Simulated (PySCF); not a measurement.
# H8O4Ra (Ra(H2O)42+): the cost of one run

Computed with PySCF 2.14.0. Level: PBE0, Ra CRENBL with ECP78, O def2-SVP, H def2-SVP; scalar-relativistic core potentials, no spin–orbit coupling.

2 further runs of the same task are left out: 2 for a known fault of the program.

## (1) The starting structure

13 atoms, charge 2, spin multiplicity 1.

Bond lengths: Ra1–O2 2.830 Å, Ra1–O5 2.830 Å, Ra1–O8 2.830 Å, Ra1–O11 2.830 Å, O2–H3 0.970 Å, O2–H4 0.970 Å, O5–H6 0.970 Å, O5–H7 0.970 Å, O8–H9 0.970 Å, O8–H10 0.970 Å, O11–H12 0.970 Å, O11–H13 0.970 Å. Angles: O2–Ra1–O5 109.5°, O2–Ra1–O8 109.5°, O2–Ra1–O11 109.5°, O5–Ra1–O8 109.5°, O5–Ra1–O11 109.5°, O8–Ra1–O11 109.5°, Ra1–O2–H3 127.5°, Ra1–O2–H4 127.5°, H3–O2–H4 105.1°, Ra1–O5–H6 127.5°, Ra1–O5–H7 127.5°, H6–O5–H7 105.1°, Ra1–O8–H9 127.5°, Ra1–O8–H10 127.5°, H9–O8–H10 105.1°, Ra1–O11–H12 127.5°, Ra1–O11–H13 127.5°, H12–O11–H13 105.1°.

Geometry (Å):

```xyz
13
H8O4Ra
Ra    0.0000    0.0000    0.0000
O     1.6339    1.6339    1.6339
H     1.9745    1.4301    2.5190
H     1.9745    2.5190    1.4301
O    -1.6339   -1.6339    1.6339
H    -1.9745   -1.4301    2.5190
H    -1.9745   -2.5190    1.4301
O     1.6339   -1.6339   -1.6339
H     1.9745   -2.5190   -1.4301
H     1.9745   -1.4301   -2.5190
O    -1.6339    1.6339   -1.6339
H    -1.9745    2.5190   -1.4301
H    -1.9745    1.4301   -2.5190
```

Formal oxidation states: Ra +2.

## (2) SCF at the start, singlet

run.py (the lines that set the calculation)

```python
mol = gto.M(atom='''
Ra     0.00000     0.00000     0.00000
O      1.63390     1.63390     1.63390
H      1.97450     1.43010     2.51900
H      1.97450     2.51900     1.43010
O     -1.63390    -1.63390     1.63390
H     -1.97450    -1.43010     2.51900
H     -1.97450    -2.51900     1.43010
O      1.63390    -1.63390    -1.63390
H      1.97450    -2.51900    -1.43010
H      1.97450    -1.43010    -2.51900
O     -1.63390     1.63390    -1.63390
H     -1.97450     2.51900    -1.43010
H     -1.97450     1.43010    -2.51900''',
    basis={'Ra': 'CRENBL', 'O': 'def2-SVP', 'H': 'def2-SVP'},
    ecp={'Ra': 'CRENBL'},
    charge=2, spin=0)
mf = dft.RKS(mol, xc='PBE0')
mf.grids.atom_grid = (50, 194)
mf = mf.density_fit()  # fitting sets: Ra AutoAux, O def2-universal-JKFIT, H def2-universal-JKFIT
mf.conv_tol = 1e-08; mf.max_cycle = 55
mf.kernel(dm0)  # dm0: free metal ions and neutral atoms
```

The run is started by

```sh
$ OMP_NUM_THREADS=4 python run.py
```

Q: Estimate wall time and peak memory on 4 threads of Arm Neoverse V1, shared host.

About 2.5 s, with a peak of 0.78 GiB.
